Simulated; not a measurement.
# HfPd2: one candidate structure, part 2 of 3

Aim: relax HfPd2 from this start, cadmium chloride type (R-3m, No. 166), and see where it ends.

DFT PBE, scalar-relativistic, plane waves, PAW. Earlier steps stand in the parts before.

## Step 4: The relaxation

Input file input.yaml:

```yaml
crystal:
  lattice:
    - [1.7211684903, 0.9937170912, 5.5362823596]
    - [-1.7211684903, 0.9937170912, 5.5362823596]
    - [0.0, -1.9874341824, 5.5362823596]
  atoms:
    - { symbol: Hf, position: [0.0, 0.0, 0.0] }
    - { symbol: Pd, position: [0.7752215763, 0.7752215763, 0.7752215763] }
    - { symbol: Pd, position: [0.2247784237, 0.2247784237, 0.2247784237] }
basis:
  ecutwfc: 420
kpoints:
  mp_grid: { grid: [12, 12, 12] }
hamiltonian:
  xc: pbe
scf:
  occupations: { method: gaussian, width: 0.01 }
output:
  forces: true
  stress: true
  eigenvalues: true
relax:
  adjacent_minimum: "off"
  f_tol: 0.01
  max_steps: 80
  cell: { stress_tol: 0.05 }
```

On the command line:

```
dft run input.yaml --threads 1 --pin off --max-ram 2560MiB --backend cpu --events-out ev --progress --plain --runs-dir out
```

The program printed:

```text
Warning: RAYON_NUM_THREADS=1 ignored (pool sized by the plan → 1); use --threads N
basis.fft_grid_basis auto: the FFT boxes are laid along the combinations [[1, 0, -1], [0, 1, -1], [0, 0, 1]] of the cell's own vectors, 3.442, 3.442 and 5.882 Å long. The dense box has 24×24×40 points. Along the cell's own vectors, as sized, it would have 40×40×40, 2.78 times as many. Of the 12 symmetry operations that the crystal satisfies within crystal.symmetry.tolerance (time reversal apart; of a slab, those that keep its plane) the dense box along the cell's own vectors carries 12, and the one as laid loses 8 of those. basis.fft_grid_basis: typed keeps the cell's own vectors: state it where this run's energies or levels are differenced outside the engine with another run's, or held beside a run that keeps those vectors.
Engine: dft, aarch64-unknown-linux-gnu
Pseudopotentials: kind: paw
Pseudopotential: Hf, paw, valence charge 26, recommended cutoff 420 eV (normal), Hf.paw
Pseudopotential: Pd, paw, valence charge 18, recommended cutoff 420 eV (normal), Pd.paw
Functional definition: PBE
  parameter kappa = 0.804
  parameter beta = 0.06672455060314922
  exchange = pbe_x(kappa = kappa, mu = beta*pi^2/3)
  correlation = pbe_c(beta = beta)
Crystal: 3 atoms, lattice volume = 56.814 Å³
Basis set: ecut = 420 eV, 1105 PW (Γ), FFT grids on a1−a3, a2−a3, a3, exchange–correlation on 48×48×80 points (8 copies of the dense FFT grid, shifted against one another)
Bands: 38, of which v1, the nominal top of the filled ones, is band 31 counted from 1 (30 counted from 0)
Symmetry: 12 space group operations
Space group: R-3m (ITA 166), of the structure as read, at distance tolerance 3.8e-5 Å
k-points: 189 of 1728
Non-local potential: Hf, projectors of the file, l = 0: 3, l = 1: 2, l = 2: 2, l = 3: 3
Non-local potential: Pd, projectors of the file, l = 0: 2, l = 1: 2, l = 2: 2, l = 3: 1
PAW form: soft (Blöchl's): semilocal exchange-correlation on the pseudo side does not see the compensation charge
PAW one-centre angular grid: Hf, 590 points (default); XC on 64 Gauss nodes
PAW one-centre angular grid: Pd, 590 points (default); XC on 64 Gauss nodes
Initial density: superposition of atomic densities (neutral atoms: chi_scale 0, normalization atom), corrected by the library's trained network
Initial wavefunctions: pseudopotential atomic-orbital guess
Functional: x = pbe(κ = 0.804, μ = 0.2195149727645171), c = pbe(β = 0.06672455060314922)
SCF iter   1: F=—  HF=-29668.425629 eV  |F-HF|=—  |Δ(HF+E_count)|=         —  Δρ=3.71e-3  dr2=7.48e-3  ethr=1.77e-3  ⟨swp⟩=6.1  Hψ=25867  notcnv=0  defer=1
preconditioner: auto → Resta (q_TF=auto, 2.768 Å⁻¹)  ε∞=6.9  [insulator: Δε(μ)=0.019 eV  Ē_g=13.491 eV  σ=0.010 eV  W_gap=0.74  n_scr=22 (ndim 8)  ℏωp=32.7 eV  f_vac=0.000  D(μ)=1.51/eV (n_scr^D=8)  ε∞_Penn≈6.9]
SCF iter   2: F=—  HF=-29668.425912 eV  |F-HF|=—  |Δ(HF+E_count)|=   2.83e-4  Δρ=1.88e-3  dr2=1.56e-3  ethr=1.21e-5  ⟨swp⟩=2.0  Hψ=10512  notcnv=0  defer=257
SCF iter   3: F=—  HF=-29668.426037 eV  |F-HF|=—  |Δ(HF+E_count)|=   1.25e-4  Δρ=3.97e-4  dr2=8.55e-5  ethr=2.52e-6  ⟨swp⟩=2.6  Hψ=9730  notcnv=0  defer=262
SCF iter   4: F=—  HF=-29668.426061 eV  |F-HF|=—  |Δ(HF+E_count)|=   2.40e-5  Δρ=1.11e-4  dr2=6.32e-6  ethr=1.38e-7  ⟨swp⟩=2.1  Hψ=10791  notcnv=0  defer=262
SCF iter   5: F=—  HF=-29668.426051 eV  |F-HF|=—  |Δ(HF+E_count)|=   9.14e-6  Δρ=6.36e-5  dr2=1.46e-6  ethr=1.02e-8  ⟨swp⟩=2.0  Hψ=12277  notcnv=0  defer=262
SCF iter   6: F=—  HF=-29668.426052 eV  |F-HF|=—  |Δ(HF+E_count)|=   1.38e-7  Δρ=1.31e-5  dr2=1.03e-7  ethr=2.36e-9  ⟨swp⟩=2.0  Hψ=10265  notcnv=0  defer=262
SCF iter   7: F=-29668.426052 eV  HF=-29668.426052 eV  |F-HF|=1.61e-9  |Δ(HF+E_count)|=   1.15e-8  Δρ=3.36e-6  dr2=6.94e-9  ethr=1.61e-10  ⟨swp⟩=7.2  Hψ=24482  notcnv=0
SCF 1 converged in 7 iterations: F = -29668.426052 eV  dr2 = 6.94e-9
relax step   1: F+E_penalty+E_count = -29668.42605158 eV  Δ(F+E_penalty+E_count) = +0.000e0 eV  max|allowed force component| = 3.507e-2 eV/Å  Δτ_max = 0.0000 Å  P = +0.034 GPa  Ω = 56.814 Å³  (7 SCF iters, dr2 threshold 1.00e-7 eV, accepted)
Crystal: 3 atoms, lattice volume = 56.784 Å³
Initial density: handed on by an earlier stage of this run
Initial wavefunctions: those handed on with the density
iter 1 solved again at ethr=9.20e-7 eV; its pass at ethr=3.10e-3 eV (dr2=5.70e-4 eV) is discarded
SCF iter   1: F=—  HF=-29668.426246 eV  |F-HF|=—  |Δ(HF+E_count)|=         —  Δρ=8.35e-4  dr2=5.53e-4  ethr=9.20e-7  ⟨swp⟩=2.8  Hψ=30023  notcnv=0
preconditioner: auto → Resta (q_TF=auto, 2.769 Å⁻¹)  ε∞=6.9  [insulator: Δε(μ)=0.020 eV  Ē_g=13.485 eV  σ=0.010 eV  W_gap=0.73  n_scr=22 (ndim 8)  ℏωp=32.7 eV  f_vac=0.000  D(μ)=1.42/eV (n_scr^D=2)  ε∞_Penn≈6.9]
SCF iter   2: F=—  HF=-29668.426138 eV  |F-HF|=—  |Δ(HF+E_count)|=   1.08e-4  Δρ=4.29e-4  dr2=8.81e-5  ethr=8.92e-7  ⟨swp⟩=2.2  Hψ=8569  notcnv=0
SCF iter   3: F=—  HF=-29668.426124 eV  |F-HF|=—  |Δ(HF+E_count)|=   1.38e-5  Δρ=9.29e-5  dr2=4.08e-6  ethr=1.42e-7  ⟨swp⟩=2.0  Hψ=9403  notcnv=0
SCF iter   4: F=—  HF=-29668.426125 eV  |F-HF|=—  |Δ(HF+E_count)|=   1.38e-6  Δρ=2.74e-5  dr2=2.93e-7  ethr=6.58e-9  ⟨swp⟩=2.0  Hψ=12278  notcnv=0
iter 5 did not close the SCF: its close was put off for the readings that it lacked (scf_convergence_deferred on its scf_iter line)
SCF iter   5: F=-29668.426125 eV  HF=-29668.426125 eV  |F-HF|=4.39e-8  |Δ(HF+E_count)|=   5.55e-7  Δρ=8.50e-6  dr2=7.35e-8  ethr=4.73e-10  ⟨swp⟩=2.0  Hψ=12561  notcnv=0
SCF iter   6: F=-29668.426125 eV  HF=-29668.426125 eV  |F-HF|=2.75e-9  |Δ(HF+E_count)|=   5.72e-9  Δρ=3.05e-6  dr2=5.47e-9  ethr=1.19e-10  ⟨swp⟩=2.4  Hψ=21773  notcnv=0
SCF 2 converged in 6 iterations: F = -29668.426125 eV  dr2 = 5.47e-9
relax step   2: F+E_penalty+E_count = -29668.42612462 eV  Δ(F+E_penalty+E_count) = -7.304e-5 eV  max|allowed force component| = 2.268e-2 eV/Å  Δτ_max = 0.0041 Å  P = -0.047 GPa  Ω = 56.784 Å³  energy of the carried Pulay correction = +1.228e-5 eV  (6 SCF iters, dr2 threshold 7.69e-8 eV, accepted)
Crystal: 3 atoms, lattice volume = 56.786 Å³
iter 1 solved again at ethr=1.02e-7 eV; its pass at ethr=3.10e-3 eV (dr2=6.33e-5 eV) is discarded
SCF iter   1: F=—  HF=-29668.426170 eV  |F-HF|=—  |Δ(HF+E_count)|=         —  Δρ=3.14e-4  dr2=6.02e-5  ethr=1.02e-7  ⟨swp⟩=2.9  Hψ=29965  notcnv=0
preconditioner: auto → Resta (q_TF=auto, 2.769 Å⁻¹)  ε∞=6.9  [insulator: Δε(μ)=0.017 eV  Ē_g=13.486 eV  σ=0.010 eV  W_gap=0.67  n_scr=22 (ndim 8)  ℏωp=32.7 eV  f_vac=0.000  D(μ)=1.41/eV (n_scr^D=2)  ε∞_Penn≈6.9]
SCF iter   2: F=—  HF=-29668.426176 eV  |F-HF|=—  |Δ(HF+E_count)|=   5.47e-6  Δρ=1.68e-4  dr2=1.20e-5  ethr=9.71e-8  ⟨swp⟩=2.0  Hψ=8668  notcnv=0
SCF iter   3: F=—  HF=-29668.426167 eV  |F-HF|=—  |Δ(HF+E_count)|=   8.62e-6  Δρ=3.41e-5  dr2=8.44e-7  ethr=1.94e-8  ⟨swp⟩=2.0  Hψ=9450  notcnv=0
SCF iter   4: F=—  HF=-29668.426167 eV  |F-HF|=—  |Δ(HF+E_count)|=   1.49e-8  Δρ=1.31e-5  dr2=5.28e-8  ethr=1.36e-9  ⟨swp⟩=2.0  Hψ=12256  notcnv=0
iter 5 did not close the SCF: its close was put off for the readings that it lacked (scf_convergence_deferred on its scf_iter line)
SCF iter   5: F=-29668.426167 eV  HF=-29668.426167 eV  |F-HF|=2.83e-9  |Δ(HF+E_count)|=   1.51e-7  Δρ=3.74e-6  dr2=8.21e-9  ethr=8.51e-11  ⟨swp⟩=2.1  Hψ=12571  notcnv=0
SCF iter   6: F=-29668.426167 eV  HF=-29668.426167 eV  |F-HF|=7.79e-10  |Δ(HF+E_count)|=  1.60e-10  Δρ=6.92e-7  dr2=2.70e-10  ethr=1.32e-11  ⟨swp⟩=1.9  Hψ=22993  notcnv=0
SCF 3 converged in 6 iterations: F = -29668.426167 eV  dr2 = 2.70e-10
relax step   3: F+E_penalty+E_count = -29668.42616680 eV  Δ(F+E_penalty+E_count) = -4.218e-5 eV  max|allowed force component| = 2.675e-4 eV/Å  Δτ_max = 0.0016 Å  P = +0.006 GPa  Ω = 56.786 Å³  energy of the carried Pulay correction = +1.158e-5 eV  (6 SCF iters, dr2 threshold 3.21e-8 eV, accepted)
Initial wavefunctions: pseudopotential atomic-orbital guess (no wavefunctions were taken with the density)
iter 1 solved again at ethr=3.81e-8 eV; its pass at ethr=3.10e-3 eV (dr2=2.36e-5 eV) is discarded
SCF iter   1: F=—  HF=-29668.426143 eV  |F-HF|=—  |Δ(HF+E_count)|=         —  Δρ=1.93e-6  dr2=6.68e-10  ethr=3.81e-8  ⟨swp⟩=3.1  Hψ=43651  notcnv=0
eigensolver tolerance schedule: the retry pair's looser diagonalisation over-reported the residual by 35325.69 of it (diagonalisation noise at 0.77 of the residual, at the tolerance the schedule requests for it); recorded, not acted on — ethr = c·dr2/N_el stays at c = 1.0e-1
preconditioner: auto → Resta (q_TF=auto, 2.769 Å⁻¹)  ε∞=6.9  [insulator: Δε(μ)=0.017 eV  Ē_g=13.486 eV  σ=0.010 eV  W_gap=0.69  n_scr=22 (ndim 8)  ℏωp=32.7 eV  f_vac=0.000  D(μ)=1.43/eV (n_scr^D=2)  ε∞_Penn≈6.9]
SCF iter   2: F=—  HF=-29668.426155 eV  |F-HF|=—  |Δ(HF+E_count)|=   1.25e-5  Δρ=1.31e-6  dr2=3.59e-10  ethr=1.08e-12  ⟨swp⟩=3.1  Hψ=17878  notcnv=0
SCF iter   3: F=—  HF=-29668.426155 eV  |F-HF|=—  |Δ(HF+E_count)|=  9.46e-11  Δρ=7.87e-7  dr2=1.19e-10  ethr=1.00e-12  ⟨swp⟩=2.0  Hψ=10395  notcnv=0
iter 4 did not close the SCF: its close was put off for the readings that it lacked (scf_convergence_deferred on its scf_iter line)
SCF iter   4: F=-29668.426155 eV  HF=-29668.426155 eV  |F-HF|=3.64e-12  |Δ(HF+E_count)|=  8.00e-11  Δρ=1.24e-7  dr2=9.86e-12  ethr=1.00e-12  ⟨swp⟩=1.0  Hψ=7182  notcnv=0
iter 5 did not close the SCF: its close was put off for the readings that it lacked (scf_convergence_deferred on its scf_iter line)
SCF iter   5: F=-29668.426155 eV  HF=-29668.426155 eV  |F-HF|=7.28e-12  |Δ(HF+E_count)|=  7.28e-12  Δρ=5.00e-8  dr2=1.94e-12  ethr=1.00e-12  ⟨swp⟩=1.0  Hψ=7182  notcnv=0
iter 6 did not close the SCF: its close was put off for the readings that it lacked (scf_convergence_deferred on its scf_iter line)
SCF iter   6: F=-29668.426155 eV  HF=-29668.426155 eV  |F-HF|=3.64e-12  |Δ(HF+E_count)|=  3.64e-12  Δρ=1.43e-8  dr2=1.51e-13  ethr=1.00e-12  ⟨swp⟩=1.0  Hψ=7182  notcnv=0
iter 7 did not close the SCF: its close was put off for the readings that it lacked (scf_convergence_deferred on its scf_iter line)
SCF iter   7: F=-29668.426155 eV  HF=-29668.426155 eV  |F-HF|=7.28e-12  |Δ(HF+E_count)|=    0.00e0  Δρ=4.61e-9  dr2=7.56e-15  ethr=1.00e-12  ⟨swp⟩=1.0  Hψ=7182  notcnv=0
SCF iter   8: F=-29668.426155 eV  HF=-29668.426155 eV  |F-HF|=1.09e-11  |Δ(HF+E_count)|=  3.64e-12  Δρ=1.54e-9  dr2=1.56e-15  ethr=1.00e-12  ⟨swp⟩=2.0  Hψ=20964  notcnv=0
SCF 4 converged in 8 iterations: F = -29668.426155 eV  dr2 = 1.56e-15
relax step   4: F+E_penalty+E_count = -29668.42615517 eV  Δ(F+E_penalty+E_count) = +1.164e-5 eV  max|allowed force component| = 2.783e-4 eV/Å  Δτ_max = 0.0000 Å  P = +0.006 GPa  Ω = 56.786 Å³  stress off target by 1.23e-2 GPa  SCF on the basis re-selected at this cell (its energy is not comparable with the rows above)  (8 SCF iters)
basis re-selected at this cell: Δ(F+E_penalty+E_count) = +1.164e-5 eV, ΔP = +0.000 GPa vs the last step (what re-selecting the basis moved, of the pressure what is left beyond the Pulay correction that the steps carried, after the strain that the cell walked since its last selection, with what the two solves' SCF thresholds leave and, on support functions, any second-order correction that the steps lacked; it is no measure of the basis error at this ecutwfc). This SCF's stress stands 1.23e-2 GPa from its target on what of the cell is left free (relax.cell.stress_tol is 5.00e-2 GPa) and its largest allowed force component is 2.78e-4 eV/Å (relax.f_tol is 1.00e-2 eV/Å): within both
SCF converged after 8 iterations
Free energy (F): -29668.426155 eV
Harris-Foulkes:  -29668.426155 eV  (|F-HF|=1.09e-11)
Internal energy: -29668.426084 eV  (E = F + TS)
E sigma→0 (E₀):  -29668.426119 eV
Entropy (-TS):   -0.000072 eV (-0.024 meV/atom)
Fermi energy:    18.207565 eV
--- Per-component energies (eV) ---
  E_band       = -375.251698
  E_kinetic    = 1453.144225
  E_local      = -9463.475027  (includes V_loc(G=0)·N_el)
  E_nonlocal   = -811.332844
  E_hartree    = 4187.559309
  E_xc         = -637.967478
  E_vxc        = -689.961229  (∫ρ·V_xc dr)
  E_paw        = -14428.901092  (= ΣΔE_a)
  E_vpaw       = 761.254167  (= ΣTr[D̂ρ^β])
  E_aug_tail   = 0.000391  (compensation charges beyond the density's cutoff)
  E_ewald      = -9967.453567
  E_smearing   = -0.000072  (= −TS)
  E_closure    = 0.000000  (closes the sum)
  Σ components = -29668.426155   (vs F -29668.426155, Δ=0.00e0)
--- Forces (eV/Å), atoms counted from 1 ---
  atom   1  Hf    -0.00000000     0.00000000    -0.00000000
  atom   2  Pd    -0.00000000    -0.00000000     0.00027831
  atom   3  Pd     0.00000000    -0.00000000    -0.00027831
  max |Σ_I F_I| component: 2.78e-17 eV/Å
--- Stress (GPa, compression-positive) ---
        0.002371      -0.000000       0.000000
       -0.000000       0.002371      -0.000000
        0.000000      -0.000000       0.012342
  P = ⅓ Tr σ = 0.0057 GPa (0.057 kbar)
--- Band table (eV; the first three rows and the last of 189) ---
  k-point 0: bands = ["-66.4851", "-66.4599", "-44.2122", "-32.3725", "-32.2442", "-32.1809", "-32.1809", "-32.1237", "-32.1237", "-12.8792", "-12.7447", "-12.7447", "5.8114", "5.8413", "5.8477", "5.8477", "5.8541", "5.8541", "5.8627", "11.0367", "13.6564", "14.0292", "14.1095", "14.1095", "14.7715", "14.7715", "15.1072", "15.1072", "16.4277", "16.4277", "17.3363", "18.5818", "19.8892", "19.8892", "21.7411", "22.3020", "22.3020", "28.3409"]
  k-point 1: bands = ["-66.4846", "-66.4602", "-44.2114", "-32.3715", "-32.2491", "-32.1820", "-32.1788", "-32.1248", "-32.1235", "-12.8771", "-12.7630", "-12.7492", "5.8129", "5.8424", "5.8475", "5.8485", "5.8533", "5.8540", "5.8605", "11.1966", "13.6975", "14.0786", "14.1397", "14.1458", "14.6662", "14.8228", "15.1438", "15.1628", "16.1755", "16.3954", "17.5816", "18.4295", "19.8225", "20.0383", "21.8474", "22.2171", "22.4389", "28.6953"]
  k-point 2: bands = ["-66.4832", "-66.4610", "-44.2090", "-32.3684", "-32.2614", "-32.1849", "-32.1745", "-32.1278", "-32.1229", "-12.8714", "-12.8127", "-12.7613", "5.8169", "5.8441", "5.8482", "5.8503", "5.8519", "5.8529", "5.8561", "11.6518", "13.8028", "14.0284", "14.2234", "14.2847", "14.5879", "14.9653", "15.2248", "15.2675", "15.8171", "16.3313", "17.8643", "18.1942", "19.6665", "20.4553", "21.9180", "21.9624", "22.9562", "28.7554"]
  k-point 188: bands = ["-66.4850", "-66.4600", "-44.2123", "-32.3752", "-32.2413", "-32.1809", "-32.1809", "-32.1237", "-32.1237", "-12.8816", "-12.7446", "-12.7446", "5.8111", "5.8428", "5.8471", "5.8471", "5.8546", "5.8546", "5.8627", "12.1657", "13.0638", "13.2247", "14.2108", "14.2108", "14.5365", "14.5365", "15.5582", "15.5582", "15.7923", "15.8649", "15.8649", "20.2165", "20.4964", "20.4964", "22.1465", "22.1465", "23.3111", "28.9504"]
--- Relaxed structure (3 steps of the walk, 3 accepted, 1 SCFs on fresh bases) ---
  F+E_penalty+E_count = -29668.42615517 eV   max|allowed force component| = 2.783e-4 eV/Å   (the final SCF, on the basis selected at the relaxed cell)
  cell:  # Å, volume = 56.7856 Å³
    - [1.7202205342265195, 0.9931697885012032, 5.5396071580539985]
    - [-1.7202205342265195, 0.9931697885012032, 5.5396071580539985]
    - [3.156457284721432e-33, -1.9863395770024064, 5.5396071580539985]
  atoms:
    - { symbol: Hf, position: [-1.6395615230403163e-34, -8.544133340948591e-36, 1.8427727769318209e-34] }
    - { symbol: Pd, position: [0.7753737785039567, 0.7753737785039567, 0.7753737785039567] }
    - { symbol: Pd, position: [0.22462622149604344, 0.22462622149604344, 0.22462622149604344] }
```

Run time: 75 s. Hardware: 1 thread of Arm Neoverse V1, shared host; peak memory 0.52 GiB.

Relaxation path:

| step | E - E(step 1) (eV/cell) | largest force component (eV/Å) | pressure (GPa) | volume (Å³) |
| --- | --- | --- | --- | --- |
| 1 | 0.0000 | 0.0351 | 0.03 | 56.81 |
| 2 | -0.0001 | 0.0227 | -0.05 | 56.78 |
| 3 | -0.0001 | 0.0003 | 0.01 | 56.79 |
| 4 | -0.0001 | 0.0003 | 0.01 | 56.79 |

Step 1 is the start. Step 4 repeats the geometry before it on a plane-wave basis chosen anew for that cell, so its energy need not be comparable with the rows above.

Lengths and angles in the start's conventional setting:

|  | before | after | change |
| --- | --- | --- | --- |
| a (Å) | 3.442 | 3.440 | -0.1 % |
| b (Å) | 3.442 | 3.440 | -0.1 % |
| c (Å) | 16.609 | 16.619 | +0.1 % |
| volume (Å³/atom) | 18.94 | 18.93 | -0.1 % |
| shortest distance (Å) | 2.683 | 2.685 | +0.1 % |
| space group (0.01 Å) | R-3m | R-3m | same |

The run keeps the 12 symmetry operations of the start, so it could not have lowered the symmetry.

## Step 5: Changed: xc rpbe, accuracy low, ecutwfc left out

Input file input.yaml:

```yaml
crystal:
  lattice:
    - [1.7202205342, 0.9931697885, 5.5396071581]
    - [-1.7202205342, 0.9931697885, 5.5396071581]
    - [0.0, -1.986339577, 5.5396071581]
  atoms:
    - { symbol: Hf, position: [0.0, 0.0, 0.0] }
    - { symbol: Pd, position: [0.7753737785, 0.7753737785, 0.7753737785] }
    - { symbol: Pd, position: [0.2246262215, 0.2246262215, 0.2246262215] }
kpoints:
  mp_grid: { grid: [12, 12, 12] }
hamiltonian:
  xc: rpbe
scf:
  occupations: { method: gaussian, width: 0.01 }
output:
  forces: true
  eigenvalues: true
  stress: true
accuracy: low
```

On the command line:

```
dft run input.yaml --threads 1 --pin off --max-ram 2560MiB --backend cpu --events-out ev --progress --plain --runs-dir out
```

The program printed, shortened:

```text
Warning: RAYON_NUM_THREADS=1 ignored (pool sized by the plan → 1); use --threads N
[...]
Pseudopotentials: kind: paw
Pseudopotential: Hf, paw, valence charge 26, recommended cutoff 420 eV (normal), Hf.paw
Pseudopotential: Pd, paw, valence charge 18, recommended cutoff 420 eV (normal), Pd.paw
Functional definition: RPBE
[...]
Crystal: 3 atoms, lattice volume = 56.786 Å³
[...]
Fermi energy:    18.329804 eV
[...]
--- Forces (eV/Å), atoms counted from 1 ---
  atom   1  Hf    -0.00000000     0.00000000     0.00000000
  atom   2  Pd     0.00000000     0.00000000     0.02245824
  atom   3  Pd     0.00000000    -0.00000000    -0.02245824
[...]
--- Stress (GPa, compression-positive) ---
        3.107111       0.000000       0.000000
        0.000000       3.107111       0.000000
        0.000000       0.000000       3.987348
  P = ⅓ Tr σ = 3.4005 GPa (34.005 kbar)
--- Band table (eV; the first three rows and the last of 189) ---
[...]
```

Wall time 16 s (1 thread of Arm Neoverse V1, shared host); peak memory 0.49 GiB.

```csv
run,ending,energy change,pressure (GPa),gap (eV),force (eV/Å),cycles,time
step 4,converged,-,0.0,0.00,0.00,-,75 s
variant,converged,not comparable,3.4,0.00,0.02,7,16 s
```

A change of functional puts the total energy on another scale; the pressure goes from 0.0 to 3.4 GPa and the largest force goes from 0.00 to 0.02 eV/Å. At this fixed cell a higher pressure means that this functional prefers a larger volume than the reference.

(Part 2 of 3 ends here.)
